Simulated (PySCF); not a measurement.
# C₃H₇BF₂: spin-spin couplings at several levels of theory, part 3 of 4

PySCF 2.14.0. Atoms count from 0. The steps go on from the part before.

## 8. Spin-spin couplings: B97-2/pcJ-1

The job: settings as JSON, then the geometry in Å.

```
{"job": {"kind": "j", "xc": "B97-2", "basis": "pcJ-1"}, "charge": 0, "multiplicity": 1}
C     -0.317168     1.370436     0.180988
C     -0.010193    -0.004889    -0.424692
B      1.508629    -0.339164    -0.190101
F      2.397610    -0.118656    -1.145558
C     -0.878673    -1.077259     0.199427
F     -0.482672    -2.317353    -0.251260
H      0.241277     2.169654    -0.327898
H     -1.389077     1.613393     0.095331
H     -0.055985     1.410271     1.251407
H     -0.209420     0.025717    -1.510129
H      1.932769    -0.744194     0.872209
H     -0.786055    -1.063652     1.300422
H     -1.944081    -0.939869    -0.057256
```

Level: B97-2/pcJ-1 indirect spin-spin coupling, non-relativistic, gas phase.

Output:

```text
coarse grid: 10856 points
cycle   1  E = -342.9055416532  dE =  3.913e-01  |g| = 6.734e-01  |ddm| = 2.700e+00
cycle   2  E = -342.8336279285  dE =  7.191e-02  |g| = 9.967e-01  |ddm| = 1.092e+00
cycle   3  E = -342.9790785325  dE = -1.455e-01  |g| = 8.102e-02  |ddm| = 6.686e-01
cycle   4  E = -342.9800785141  dE = -1.000e-03  |g| = 4.340e-02  |ddm| = 8.278e-02
cycle   5  E = -342.9804716905  dE = -3.932e-04  |g| = 4.887e-03  |ddm| = 3.216e-02
cycle   6  E = -342.9804749937  dE = -3.303e-06  |g| = 2.352e-03  |ddm| = 4.233e-03
final grid: 105648 points
cycle   7  E = -343.0147125467  dE = -1.597e-04  |g| = 1.399e-02  |ddm| = 2.355e-02
cycle   8  E = -343.0146823656  dE =  3.018e-05  |g| = 1.986e-02  |ddm| = 1.815e-02
cycle   9  E = -343.0147360586  dE = -5.369e-05  |g| = 1.070e-03  |ddm| = 1.193e-02
cycle  10  E = -343.0147362370  dE = -1.784e-07  |g| = 4.778e-04  |ddm| = 1.036e-03
cycle  11  E = -343.0147362874  dE = -5.042e-08  |g| = 7.241e-05  |ddm| = 3.860e-04
cycle  12  E = -343.0147362882  dE = -8.258e-10  |g| = 2.384e-05  |ddm| = 6.268e-05
converged SCF energy = -343.0147362882

Indirect spin-spin couplings (Hz)
  i      j    bonds     total        FC       PSO       DSO        SD
  0 C    1 C    1     28.157    28.094    -0.149     0.212         -
  0 C    2 B    2     -0.914    -0.836    -0.079     0.055    -0.053
  0 C    3 F    3      1.822     1.353     0.740    -0.122    -0.149
  0 C    4 C    2      1.853     1.913    -0.095     0.035         -
  0 C    5 F    3     13.725    15.796    -2.189    -0.311     0.428
  0 C    6 H    1    123.531   121.881     1.024     0.626         -
  0 C    7 H    1    122.901   121.229     1.036     0.636         -
  0 C    8 H    1    118.601   116.876     1.077     0.648         -
  0 C    9 H    2     -4.725    -4.811     0.201    -0.115         -
  0 C   10 H    3     -0.047    -0.052     0.071    -0.067         -
  0 C   11 H    3      1.786     1.740    -0.032     0.077         -
  0 C   12 H    3      0.952     0.947     0.013    -0.008         -
  1 C    2 B    1     59.418    60.474    -1.777     0.330     0.391
  1 C    3 F    2     11.321    16.857    -6.331    -0.011     0.805
  1 C    4 C    1     35.756    36.577    -1.092     0.271         -
  1 C    5 F    2     20.068    20.450    -1.360     0.011     0.968
  1 C    6 H    2     -1.159    -1.260     0.191    -0.090         -
  1 C    7 H    2     -4.258    -4.361     0.201    -0.097         -
  1 C    8 H    2     -1.950    -2.107     0.243    -0.087         -
  1 C    9 H    1    115.875   113.877     0.886     1.112         -
  1 C   10 H    2     15.447    15.621    -0.165    -0.010         -
  1 C   11 H    2     -0.639    -0.575    -0.024    -0.040         -
  1 C   12 H    2     -1.836    -1.728    -0.037    -0.071         -
  2 B    3 F    1   -175.683  -105.948   -68.480     0.486    -1.742
  2 B    4 C    2     -1.583    -1.486    -0.113     0.077    -0.062
  2 B    5 F    3     10.478    10.062     0.507     0.242    -0.333
  2 B    6 H    3      1.443     1.378    -0.072     0.128     0.009
  2 B    7 H    3     10.597    10.509     0.518    -0.451     0.021
  2 B    8 H    3      3.110     3.114    -0.255     0.238     0.013
  2 B    9 H    2     -6.973    -6.893    -0.170     0.015     0.075
  2 B   10 H    1    153.338   153.283    -1.584     1.118     0.521
  2 B   11 H    3      3.210     3.390    -0.341     0.174    -0.013
  2 B   12 H    3     10.084    10.057     0.480    -0.473     0.019
  3 F    4 C    3      6.224     6.919     0.048    -0.214    -0.528
  3 F    5 F    4      4.003     1.055     4.529    -0.377    -1.204
  3 F    7 H    4      1.049     1.022     1.261    -1.218    -0.017
  3 F    9 H    3      9.383    11.695    -2.385     0.199    -0.126
  3 F   10 H    2     57.210    65.171    -7.042    -1.222     0.304
  3 F   11 H    4     -1.976    -0.745    -0.023    -1.061    -0.147
  3 F   12 H    4      4.772     4.934     1.050    -1.283     0.070
  4 C    5 F    1   -215.756  -263.450    26.369     0.702    20.622
  4 C    6 H    3     15.974    15.936     0.402    -0.364         -
  4 C    7 H    3      5.095     5.031    -0.082     0.146         -
  4 C    8 H    3      1.985     1.978    -0.079     0.087         -
  4 C    9 H    2     -5.281    -5.111    -0.183     0.013         -
  4 C   10 H    3      1.559     1.606    -0.147     0.100         -
  4 C   11 H    1    138.000   137.379    -0.440     1.061         -
  4 C   12 H    1    141.471   140.868    -0.434     1.036         -
  5 F    6 H    4      4.910     4.878     1.212    -1.330     0.150
  5 F    7 H    4     -1.961    -1.631     0.676    -1.109     0.103
  5 F    8 H    4     -2.198    -1.877     0.710    -1.036     0.005
  5 F    9 H    3      3.607     2.363     1.704    -0.184    -0.275
  5 F   10 H    4      1.467     1.094     0.497     0.135    -0.259
  5 F   11 H    2     44.911    39.073    10.150    -1.191    -3.120
  5 F   12 H    2     48.531    42.533    10.381    -1.248    -3.135
  6 H    7 H    2    -13.422   -13.499     2.500    -2.423         -
  6 H    8 H    2    -12.785   -12.871     2.481    -2.395         -
  6 H    9 H    3      4.079     4.133     0.085    -0.138         -
  6 H   11 H    4     -0.287    -0.252     1.458    -1.492         -
  6 H   12 H    4     -0.463    -0.408     1.325    -1.381         -
  7 H    8 H    2    -12.598   -12.684     2.442    -2.355         -
  7 H    9 H    3      4.063     4.142     0.336    -0.415         -
  7 H   10 H    4     -0.454    -0.409     1.282    -1.327         -
  7 H   11 H    4     -0.219    -0.168     0.092    -0.142         -
  7 H   12 H    4      0.179     0.119    -1.183     1.243         -
  8 H    9 H    3     14.702    14.737     2.605    -2.640         -
  8 H   12 H    4     -0.200    -0.120     0.660    -0.741         -
  9 H   10 H    3      3.444     3.547     1.846    -1.948         -
  9 H   11 H    3     12.130    12.241     2.583    -2.694         -
  9 H   12 H    3      5.992     6.040    -0.078     0.029         -
 10 H   11 H    4      0.163     0.116    -1.014     1.061         -
 10 H   12 H    4     -0.287    -0.208     1.436    -1.515         -
 11 H   12 H    2     -9.111    -9.154     1.940    -1.897         -
```

It took 35 s on 1 thread of Arm Neoverse V1, shared host; peak memory 0.91 GiB.

Key values: J(C4,F5) -215.8 Hz, J(B2,F3) -175.7 Hz, J(B2,H10) 153.3 Hz (means over like pairs).

## 9. Indirect couplings: CAM-B3LYP/pcJ-1

Settings changed since step 8:

```diff
@@ -1,2 +1,2 @@
-{"job": {"kind": "j", "xc": "B97-2", "basis": "pcJ-1"}, "charge": 0, "multiplicity": 1}
+{"job": {"kind": "j", "xc": "CAM-B3LYP", "basis": "pcJ-1"}, "charge": 0, "multiplicity": 1}
 C     -0.317168     1.370436     0.180988
```

Method: CAM-B3LYP/pcJ-1 indirect spin-spin coupling, non-relativistic, gas phase.

Output:

```text
coarse grid: 10856 points
cycle   1  E = -342.8661314789  dE =  5.280e-01  |g| = 6.783e-01  |ddm| = 2.664e+00
cycle   2  E = -342.8405945393  dE =  2.554e-02  |g| = 8.728e-01  |ddm| = 9.003e-01
cycle   3  E = -342.9435317109  dE = -1.029e-01  |g| = 5.412e-02  |ddm| = 5.004e-01
cycle   4  E = -342.9439484160  dE = -4.167e-04  |g| = 3.129e-02  |ddm| = 4.929e-02
cycle   5  E = -342.9441484964  dE = -2.001e-04  |g| = 5.722e-03  |ddm| = 2.414e-02
cycle   6  E = -342.9441542570  dE = -5.761e-06  |g| = 2.112e-03  |ddm| = 4.631e-03
final grid: 105648 points
cycle   7  E = -342.9948472016  dE = -1.488e-04  |g| = 3.580e-03  |ddm| = 1.149e-02
cycle   8  E = -342.9948476863  dE = -4.847e-07  |g| = 2.637e-03  |ddm| = 3.710e-03
cycle   9  E = -342.9948490801  dE = -1.394e-06  |g| = 7.807e-04  |ddm| = 2.015e-03
cycle  10  E = -342.9948491688  dE = -8.870e-08  |g| = 2.739e-04  |ddm| = 5.685e-04
cycle  11  E = -342.9948491797  dE = -1.082e-08  |g| = 2.436e-05  |ddm| = 1.547e-04
cycle  12  E = -342.9948491798  dE = -1.553e-10  |g| = 1.122e-05  |ddm| = 3.267e-05
converged SCF energy = -342.9948491798

Indirect spin-spin couplings (Hz)
  i      j    bonds     total        FC       PSO       DSO        SD
  0 C    1 C    1     30.183    30.016    -0.045     0.212         -
  0 C    2 B    2     -1.362    -1.282    -0.075     0.055    -0.059
  0 C    3 F    3      2.055     1.537     0.781    -0.122    -0.140
  0 C    4 C    2      2.063     2.125    -0.097     0.035         -
  0 C    5 F    3     14.646    16.766    -2.238    -0.311     0.429
  0 C    6 H    1    134.353   132.632     1.102     0.620         -
  0 C    7 H    1    133.533   131.789     1.115     0.629         -
  0 C    8 H    1    128.904   127.102     1.160     0.642         -
  0 C    9 H    2     -5.226    -5.311     0.201    -0.116         -
  0 C   10 H    3     -0.052    -0.058     0.072    -0.067         -
  0 C   11 H    3      1.918     1.870    -0.029     0.077         -
  0 C   12 H    3      0.997     0.990     0.015    -0.008         -
  1 C    2 B    1     59.737    60.805    -1.879     0.328     0.482
  1 C    3 F    2     13.808    19.729    -6.760    -0.012     0.851
  1 C    4 C    1     38.398    39.185    -1.056     0.270         -
  1 C    5 F    2     22.768    23.102    -1.335     0.011     0.991
  1 C    6 H    2     -1.182    -1.288     0.197    -0.091         -
  1 C    7 H    2     -4.238    -4.347     0.206    -0.098         -
  1 C    8 H    2     -2.142    -2.306     0.250    -0.087         -
  1 C    9 H    1    126.785   124.723     0.956     1.107         -
  1 C   10 H    2     16.825    16.999    -0.163    -0.011         -
  1 C   11 H    2     -0.888    -0.825    -0.022    -0.041         -
  1 C   12 H    2     -1.914    -1.804    -0.039    -0.071         -
  2 B    3 F    1   -178.782  -103.252   -73.650     0.482    -2.362
  2 B    4 C    2     -1.737    -1.630    -0.115     0.077    -0.069
  2 B    5 F    3     10.704    10.270     0.541     0.242    -0.349
  2 B    6 H    3      1.663     1.592    -0.064     0.128     0.008
  2 B    7 H    3     10.850    10.758     0.523    -0.452     0.021
  2 B    8 H    3      3.418     3.420    -0.253     0.238     0.014
  2 B    9 H    2     -7.818    -7.747    -0.165     0.014     0.080
  2 B   10 H    1    157.966   158.002    -1.600     1.108     0.456
  2 B   11 H    3      3.438     3.631    -0.352     0.174    -0.014
  2 B   12 H    3     10.445    10.419     0.481    -0.473     0.019
  3 F    4 C    3      6.576     7.345     0.016    -0.214    -0.571
  3 F    5 F    4      4.632     1.478     4.791    -0.377    -1.260
  3 F    7 H    4      1.133     1.104     1.253    -1.218    -0.006
  3 F    8 H    4     -0.176    -0.274     0.825    -0.745     0.018
  3 F    9 H    3     10.896    13.252    -2.425     0.199    -0.130
  3 F   10 H    2     66.570    74.465    -7.214    -1.226     0.545
  3 F   11 H    4     -2.079    -0.777    -0.098    -1.061    -0.143
  3 F   12 H    4      4.778     4.955     1.039    -1.283     0.067
  4 C    5 F    1   -212.691  -266.815    30.516     0.703    22.905
  4 C    6 H    3     17.035    16.995     0.405    -0.365         -
  4 C    7 H    3      5.435     5.366    -0.078     0.146         -
  4 C    8 H    3      2.216     2.206    -0.076     0.086         -
  4 C    9 H    2     -5.714    -5.540    -0.186     0.012         -
  4 C   10 H    3      1.681     1.729    -0.148     0.100         -
  4 C   11 H    1    149.866   149.210    -0.396     1.053         -
  4 C   12 H    1    153.523   152.886    -0.390     1.027         -
  5 F    6 H    4      4.730     4.663     1.256    -1.330     0.140
  5 F    7 H    4     -2.006    -1.676     0.670    -1.109     0.109
  5 F    8 H    4     -2.140    -1.835     0.719    -1.036     0.012
  5 F    9 H    3      3.985     2.745     1.704    -0.184    -0.280
  5 F   10 H    4      1.500     1.121     0.506     0.134    -0.262
  5 F   11 H    2     51.617    46.079    10.101    -1.192    -3.370
  5 F   12 H    2     55.208    49.483    10.358    -1.248    -3.386
  6 H    7 H    2    -15.502   -15.570     2.493    -2.425         -
  6 H    8 H    2    -14.586   -14.662     2.474    -2.397         -
  6 H    9 H    3      4.635     4.690     0.082    -0.137         -
  6 H   11 H    4     -0.386    -0.350     1.457    -1.492         -
  6 H   12 H    4     -0.583    -0.526     1.324    -1.381         -
  7 H    8 H    2    -14.423   -14.500     2.435    -2.358         -
  7 H    9 H    3      4.565     4.648     0.331    -0.415         -
  7 H   10 H    4     -0.671    -0.624     1.281    -1.328         -
  7 H   11 H    4     -0.273    -0.221     0.091    -0.142         -
  8 H    9 H    3     16.680    16.719     2.603    -2.642         -
  8 H   11 H    4     -0.165    -0.241    -1.328     1.403         -
  8 H   12 H    4     -0.258    -0.175     0.658    -0.741         -
  9 H   10 H    3      3.948     4.050     1.849    -1.951         -
  9 H   11 H    3     13.829    13.941     2.584    -2.696         -
  9 H   12 H    3      6.882     6.930    -0.078     0.030         -
 10 H   12 H    4     -0.384    -0.304     1.435    -1.515         -
 11 H   12 H    2    -10.269   -10.307     1.938    -1.900         -
```

It took 48 s on 1 thread of Arm Neoverse V1, shared host; peak memory 1.1 GiB.

Key values: J(C4,F5) -212.7 Hz, J(B2,F3) -178.8 Hz, J(B2,H10) 158.0 Hz (means over like pairs).

## 10. Spin-spin couplings: BHandHLYP/pcJ-1

Settings changed since step 9:

```diff
@@ -1,2 +1,2 @@
-{"job": {"kind": "j", "xc": "CAM-B3LYP", "basis": "pcJ-1"}, "charge": 0, "multiplicity": 1}
+{"job": {"kind": "j", "xc": "BHandHLYP", "basis": "pcJ-1"}, "charge": 0, "multiplicity": 1}
 C     -0.317168     1.370436     0.180988
```

Method: BHandHLYP/pcJ-1 indirect spin-spin coupling, non-relativistic, gas phase.

Output:

```text
coarse grid: 10856 points
cycle   1  E = -342.8529844613  dE =  5.212e-01  |g| = 6.415e-01  |ddm| = 2.653e+00
cycle   2  E = -342.8549010840  dE = -1.917e-03  |g| = 7.139e-01  |ddm| = 7.696e-01
cycle   3  E = -342.9256337227  dE = -7.073e-02  |g| = 4.667e-02  |ddm| = 4.204e-01
cycle   4  E = -342.9259739716  dE = -3.402e-04  |g| = 2.492e-02  |ddm| = 4.326e-02
cycle   5  E = -342.9261077632  dE = -1.338e-04  |g| = 4.950e-03  |ddm| = 2.082e-02
cycle   6  E = -342.9261128239  dE = -5.061e-06  |g| = 9.662e-04  |ddm| = 3.750e-03
final grid: 105648 points
cycle   7  E = -342.9592042524  dE = -6.808e-05  |g| = 2.887e-03  |ddm| = 9.756e-03
cycle   8  E = -342.9592046416  dE = -3.891e-07  |g| = 2.454e-03  |ddm| = 3.497e-03
cycle   9  E = -342.9592058972  dE = -1.256e-06  |g| = 3.779e-04  |ddm| = 1.733e-03
cycle  10  E = -342.9592059148  dE = -1.760e-08  |g| = 1.793e-04  |ddm| = 3.378e-04
cycle  11  E = -342.9592059197  dE = -4.946e-09  |g| = 1.652e-05  |ddm| = 1.070e-04
cycle  12  E = -342.9592059198  dE = -7.435e-11  |g| = 7.330e-06  |ddm| = 2.057e-05
converged SCF energy = -342.9592059198

Indirect spin-spin couplings (Hz)
  i      j    bonds     total        FC       PSO       DSO        SD
  0 C    1 C    1     37.583    37.496    -0.124     0.211         -
  0 C    2 B    2     -2.266    -2.192    -0.071     0.055    -0.058
  0 C    3 F    3      2.910     2.443     0.734    -0.122    -0.145
  0 C    4 C    2      0.933     0.991    -0.093     0.035         -
  0 C    5 F    3     17.047    18.994    -2.081    -0.311     0.445
  0 C    6 H    1    147.207   145.537     1.057     0.612         -
  0 C    7 H    1    146.087   144.394     1.071     0.622         -
  0 C    8 H    1    141.338   139.584     1.119     0.635         -
  0 C    9 H    2     -7.056    -7.135     0.197    -0.118         -
  0 C   10 H    3     -0.078    -0.084     0.073    -0.068         -
  0 C   11 H    3      1.974     1.927    -0.030     0.077         -
  0 C   12 H    3      1.097     1.090     0.015    -0.008         -
  1 C    2 B    1     67.587    68.536    -1.779     0.327     0.503
  1 C    3 F    2     18.972    24.275    -6.181    -0.012     0.889
  1 C    4 C    1     46.928    47.710    -1.051     0.269         -
  1 C    5 F    2     27.710    28.034    -1.278     0.011     0.943
  1 C    6 H    2     -2.625    -2.722     0.189    -0.092         -
  1 C    7 H    2     -5.696    -5.795     0.199    -0.099         -
  1 C    8 H    2     -3.418    -3.570     0.241    -0.089         -
  1 C    9 H    1    138.704   136.683     0.921     1.100         -
  1 C   10 H    2     17.425    17.592    -0.154    -0.012         -
  1 C   11 H    2     -2.141    -2.083    -0.016    -0.043         -
  1 C   12 H    2     -3.212    -3.108    -0.031    -0.073         -
  2 B    3 F    1   -138.076   -68.054   -67.945     0.481    -2.558
  2 B    4 C    2     -2.816    -2.713    -0.113     0.077    -0.067
  2 B    5 F    3      9.592     9.216     0.471     0.242    -0.337
  2 B    6 H    3      1.803     1.734    -0.067     0.128     0.009
  2 B    7 H    3     11.401    11.313     0.521    -0.452     0.019
  2 B    8 H    3      3.589     3.587    -0.251     0.237     0.015
  2 B    9 H    2     -9.535    -9.484    -0.147     0.012     0.084
  2 B   10 H    1    167.059   167.096    -1.546     1.096     0.413
  2 B   11 H    3      3.553     3.734    -0.341     0.173    -0.013
  2 B   12 H    3     10.945    10.921     0.482    -0.474     0.017
  3 F    4 C    3      7.176     7.907     0.022    -0.214    -0.540
  3 F    5 F    4      3.867     1.270     4.070    -0.377    -1.096
  3 F    7 H    4      1.645     1.607     1.257    -1.219    -0.001
  3 F    8 H    4     -0.259    -0.371     0.856    -0.745     0.001
  3 F    9 H    3     10.730    12.950    -2.263     0.197    -0.154
  3 F   10 H    2     71.868    79.187    -6.456    -1.228     0.366
  3 F   11 H    4     -1.994    -0.842     0.033    -1.061    -0.125
  3 F   12 H    4      5.096     5.240     1.075    -1.284     0.064
  4 C    5 F    1   -190.718  -243.003    29.001     0.703    22.581
  4 C    6 H    3     17.722    17.683     0.404    -0.365         -
  4 C    7 H    3      5.621     5.555    -0.080     0.146         -
  4 C    8 H    3      2.359     2.350    -0.076     0.086         -
  4 C    9 H    2     -7.606    -7.445    -0.172     0.010         -
  4 C   10 H    3      1.622     1.667    -0.145     0.099         -
  4 C   11 H    1    164.330   163.667    -0.378     1.041         -
  4 C   12 H    1    168.167   167.525    -0.374     1.016         -
  5 F    6 H    4      5.552     5.481     1.274    -1.331     0.127
  5 F    7 H    4     -2.170    -1.873     0.693    -1.109     0.119
  5 F    8 H    4     -2.323    -2.045     0.744    -1.037     0.013
  5 F    9 H    3      3.306     2.133     1.666    -0.187    -0.306
  5 F   10 H    4      1.640     1.273     0.495     0.132    -0.261
  5 F   11 H    2     58.661    53.583     9.809    -1.200    -3.531
  5 F   12 H    2     61.817    56.564    10.054    -1.255    -3.546
  6 H    7 H    2    -18.496   -18.550     2.496    -2.442         -
  6 H    8 H    2    -17.534   -17.597     2.477    -2.415         -
  6 H    9 H    3      5.056     5.114     0.086    -0.144         -
  6 H   11 H    4     -0.501    -0.463     1.457    -1.495         -
  6 H   12 H    4     -0.680    -0.622     1.325    -1.384         -
  7 H    8 H    2    -17.289   -17.353     2.438    -2.374         -
  7 H    9 H    3      4.998     5.084     0.336    -0.422         -
  7 H   10 H    4     -0.686    -0.637     1.281    -1.330         -
  7 H   11 H    4     -0.350    -0.296     0.093    -0.146         -
  8 H    9 H    3     17.694    17.737     2.604    -2.647         -
  8 H   11 H    4     -0.231    -0.308    -1.325     1.402         -
  8 H   12 H    4     -0.308    -0.224     0.661    -0.745         -
  9 H   10 H    3      4.274     4.377     1.852    -1.955         -
  9 H   11 H    3     14.836    14.949     2.590    -2.702         -
  9 H   12 H    3      7.322     7.371    -0.071     0.022         -
 10 H   12 H    4     -0.385    -0.304     1.437    -1.518         -
 11 H   12 H    2    -12.726   -12.756     1.954    -1.924         -
```

It took 38 s on 1 thread of Arm Neoverse V1, shared host; peak memory 0.91 GiB.

In short: J(C4,F5) -190.7 Hz, J(C4,H12) 168.2 Hz, J(B2,H10) 167.1 Hz (means over like pairs).

(Continued in part 4 of 4.)
